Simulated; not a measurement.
# H started in the widest void in wurtzite ZnO, 97 atoms, charge −1

Aim: let the atoms about the defect relax, then find its formation energy and its levels in the gap by PBEsol, HSE06 and r²SCAN.

All numbers are computed with an electronic-structure code (PAW, plane waves).

## 1. The starting cell

97 atoms (48 Zn, 48 O, 1 H); a = 9.690 Å, b = 11.189 Å, c = 10.429 Å, α = 90.00°, β = 90.00°, γ = 90.00°. All atoms were shaken off their sites by about 0.02 Å along each axis. Defect site 1: (0.667, 0.500, 0.594).

The runs, in order: (2) PBEsol relaxation at the single k point (¼, ¼, ¼), on 1 × data-centre GPU with 4 threads; (3) HSE06 single point at the single k point (¼, ¼, ¼), on 1 × data-centre GPU with 4 threads; (4) r²SCAN single point at the single k point (¼, ¼, ¼), on 1 × data-centre GPU with 4 threads.

## 2. Relaxing the atoms with PBEsol

in.yaml

```yaml
crystal:
  lattice:
    - [9.689772, 0.000000, 0.000000]
    - [0.000000, 11.188785, 0.000000]
    - [0.000000, 0.000000, 10.429038]
  atoms:
    - { symbol: Zn, position: [0.168912, 0.081990, 0.248651] }
    - { symbol: Zn, position: [0.170627, 0.086261, 0.749989] }
    - { symbol: Zn, position: [0.002724, 0.334672, 0.249332] }
    - { symbol: Zn, position: [0.999584, 0.333928, 0.750540] }
    - { symbol: Zn, position: [0.502178, 0.081845, 0.247785] }
    - { symbol: Zn, position: [0.501710, 0.085426, 0.748323] }
    - { symbol: Zn, position: [0.331398, 0.333895, 0.254741] }
    - { symbol: Zn, position: [0.333867, 0.332205, 0.745764] }
    - { symbol: Zn, position: [0.164963, 0.585173, 0.248404] }
    - { symbol: Zn, position: [0.165673, 0.583636, 0.749998] }
    - { symbol: Zn, position: [0.999183, 0.836023, 0.249024] }
    - { symbol: Zn, position: [0.997956, 0.831925, 0.748611] }
    - { symbol: Zn, position: [0.832575, 0.083061, 0.250613] }
    - { symbol: Zn, position: [0.832239, 0.085375, 0.749314] }
    - { symbol: Zn, position: [0.668016, 0.334222, 0.251736] }
    - { symbol: Zn, position: [0.668392, 0.331451, 0.749256] }
    - { symbol: Zn, position: [0.502292, 0.583899, 0.249079] }
    - { symbol: Zn, position: [0.500344, 0.587215, 0.749700] }
    - { symbol: Zn, position: [0.335649, 0.831598, 0.247431] }
    - { symbol: Zn, position: [0.334998, 0.832521, 0.749029] }
    - { symbol: Zn, position: [0.830634, 0.584045, 0.248943] }
    - { symbol: Zn, position: [0.832990, 0.586051, 0.748247] }
    - { symbol: Zn, position: [0.667630, 0.831395, 0.248988] }
    - { symbol: Zn, position: [0.664412, 0.832448, 0.750972] }
    - { symbol: Zn, position: [0.999830, 0.163501, 0.502418] }
    - { symbol: Zn, position: [0.003301, 0.166833, 0.998139] }
    - { symbol: Zn, position: [0.331932, 0.166363, 0.498630] }
    - { symbol: Zn, position: [0.330040, 0.166827, 0.998392] }
    - { symbol: Zn, position: [0.165656, 0.413256, 0.498392] }
    - { symbol: Zn, position: [0.167797, 0.414831, 0.999531] }
    - { symbol: Zn, position: [0.997617, 0.665024, 0.498322] }
    - { symbol: Zn, position: [0.998840, 0.665858, 0.999487] }
    - { symbol: Zn, position: [0.669714, 0.166836, 0.502324] }
    - { symbol: Zn, position: [0.668129, 0.168964, 0.000304] }
    - { symbol: Zn, position: [0.498451, 0.416292, 0.496823] }
    - { symbol: Zn, position: [0.501466, 0.414673, 0.998163] }
    - { symbol: Zn, position: [0.333682, 0.669409, 0.499553] }
    - { symbol: Zn, position: [0.331538, 0.663230, 0.998461] }
    - { symbol: Zn, position: [0.168705, 0.915267, 0.501768] }
    - { symbol: Zn, position: [0.165351, 0.916490, 0.996881] }
    - { symbol: Zn, position: [0.830596, 0.416132, 0.500906] }
    - { symbol: Zn, position: [0.831520, 0.417440, 0.000309] }
    - { symbol: Zn, position: [0.665555, 0.666132, 0.501494] }
    - { symbol: Zn, position: [0.667534, 0.667630, 0.002644] }
    - { symbol: Zn, position: [0.496890, 0.917826, 0.500444] }
    - { symbol: Zn, position: [0.499467, 0.913416, 0.996662] }
    - { symbol: Zn, position: [0.832625, 0.916338, 0.499341] }
    - { symbol: Zn, position: [0.833307, 0.915749, 0.000514] }
    - { symbol: O, position: [0.000813, 0.165273, 0.186495] }
    - { symbol: O, position: [0.998890, 0.165250, 0.690866] }
    - { symbol: O, position: [0.329882, 0.167051, 0.187609] }
    - { symbol: O, position: [0.334738, 0.165582, 0.689274] }
    - { symbol: O, position: [0.170879, 0.414701, 0.190745] }
    - { symbol: O, position: [0.165853, 0.414517, 0.684655] }
    - { symbol: O, position: [0.000707, 0.663353, 0.188512] }
    - { symbol: O, position: [0.998995, 0.666758, 0.691891] }
    - { symbol: O, position: [0.664156, 0.166699, 0.187209] }
    - { symbol: O, position: [0.664286, 0.163855, 0.691679] }
    - { symbol: O, position: [0.501765, 0.415141, 0.188043] }
    - { symbol: O, position: [0.501166, 0.413805, 0.683753] }
    - { symbol: O, position: [0.333891, 0.663097, 0.192389] }
    - { symbol: O, position: [0.335522, 0.666006, 0.687308] }
    - { symbol: O, position: [0.165654, 0.919247, 0.186224] }
    - { symbol: O, position: [0.169270, 0.916494, 0.690763] }
    - { symbol: O, position: [0.834449, 0.417743, 0.187394] }
    - { symbol: O, position: [0.829836, 0.418684, 0.692242] }
    - { symbol: O, position: [0.664806, 0.666542, 0.189185] }
    - { symbol: O, position: [0.671811, 0.666852, 0.685559] }
    - { symbol: O, position: [0.502987, 0.914455, 0.188324] }
    - { symbol: O, position: [0.503503, 0.917447, 0.689568] }
    - { symbol: O, position: [0.831559, 0.917096, 0.189294] }
    - { symbol: O, position: [0.833325, 0.917992, 0.692745] }
    - { symbol: O, position: [0.167513, 0.080160, 0.440383] }
    - { symbol: O, position: [0.169278, 0.081171, 0.939817] }
    - { symbol: O, position: [0.997301, 0.335266, 0.437545] }
    - { symbol: O, position: [0.999451, 0.329693, 0.939757] }
    - { symbol: O, position: [0.500887, 0.083663, 0.438332] }
    - { symbol: O, position: [0.496445, 0.080001, 0.940186] }
    - { symbol: O, position: [0.335601, 0.334414, 0.437046] }
    - { symbol: O, position: [0.333298, 0.332384, 0.937176] }
    - { symbol: O, position: [0.167828, 0.583006, 0.437164] }
    - { symbol: O, position: [0.166405, 0.582169, 0.939588] }
    - { symbol: O, position: [0.002614, 0.833169, 0.436808] }
    - { symbol: O, position: [0.000585, 0.833156, 0.937311] }
    - { symbol: O, position: [0.832111, 0.083159, 0.438744] }
    - { symbol: O, position: [0.831697, 0.082340, 0.938332] }
    - { symbol: O, position: [0.666225, 0.330923, 0.441663] }
    - { symbol: O, position: [0.666542, 0.334547, 0.938054] }
    - { symbol: O, position: [0.499923, 0.582886, 0.434462] }
    - { symbol: O, position: [0.500673, 0.582177, 0.937804] }
    - { symbol: O, position: [0.331408, 0.830753, 0.436416] }
    - { symbol: O, position: [0.331770, 0.835734, 0.939523] }
    - { symbol: O, position: [0.831225, 0.583380, 0.438218] }
    - { symbol: O, position: [0.835163, 0.586219, 0.939129] }
    - { symbol: O, position: [0.667718, 0.833748, 0.436665] }
    - { symbol: O, position: [0.665078, 0.834161, 0.937348] }
    - { symbol: H, position: [0.665890, 0.500605, 0.595213] }
  symmetry: { detect: false }
kpoints:
  mp_grid: { grid: [1, 1, 1], shift: [0.25, 0.25, 0.25] }
hamiltonian:
  xc: pbesol
total_charge: -1
scf:
  occupations: { method: fermi_dirac, width: 0.01 }
relax:
  f_tol: 0.03
  max_steps: 80
  escape_saddle: false
  adjacent_minimum: "off"
output:
  forces: true
  eigenvalues: true
  populations: true
  charged_corrections: { epsilon: 8.3 }
```

The runs that follow: HSE06 on the final geometry; r²SCAN single point.

Q: Predict the outcome of this session. Wanted: for each run, formation energy; host gap; top filled to lowest empty.

As calculated:

| level | time | formation energy (eV) | host gap (eV) | top filled to lowest empty (eV) |
| --- | --- | --- | --- | --- |
| PBEsol, relaxation | 54 s (GPU) | 3.25 | 0.69 | 0.95 |
| HSE06 | 97 s (GPU) | 4.89 | 2.55 | 1.99 |
| r²SCAN | 22 s (GPU) | 3.73 | 1.23 | 1.23 |

| quantity | value |
| --- | --- |
| relaxation | 5 recorded steps, 1.20 eV gained |
| largest shift | 0.35 Å (H97) |

**In words.** Relaxation gains 1.20 eV, with shifts up to 0.35 Å (H97). The formation energy at E_F = VBM goes from 3.25 eV (PBEsol) to 4.89 eV (HSE06), as the host gap goes from 0.69 to 2.55 eV. The reservoirs are the elements' reference phases; where the defect changes the composition, the value depends on that choice. r²SCAN puts 1 localised level over 0.1 eV inside the gap, at 1.02 (filled) eV, the tightest of them shared by about 9 atoms. The price of HSE06 is about 4.3 times the time of r²SCAN here. The one k point lies off Γ, so the host's band edges aren't sampled; a defect level near or above the conduction edge can stay filled here though it would empty into the band on a fuller mesh. The host's edges were read at Γ, so band-like levels at this k point need not coincide with them. One k point and a cell of this size can leave errors of several tenths of an eV. The dielectric constant of 8.3 in the correction is an assumed value.
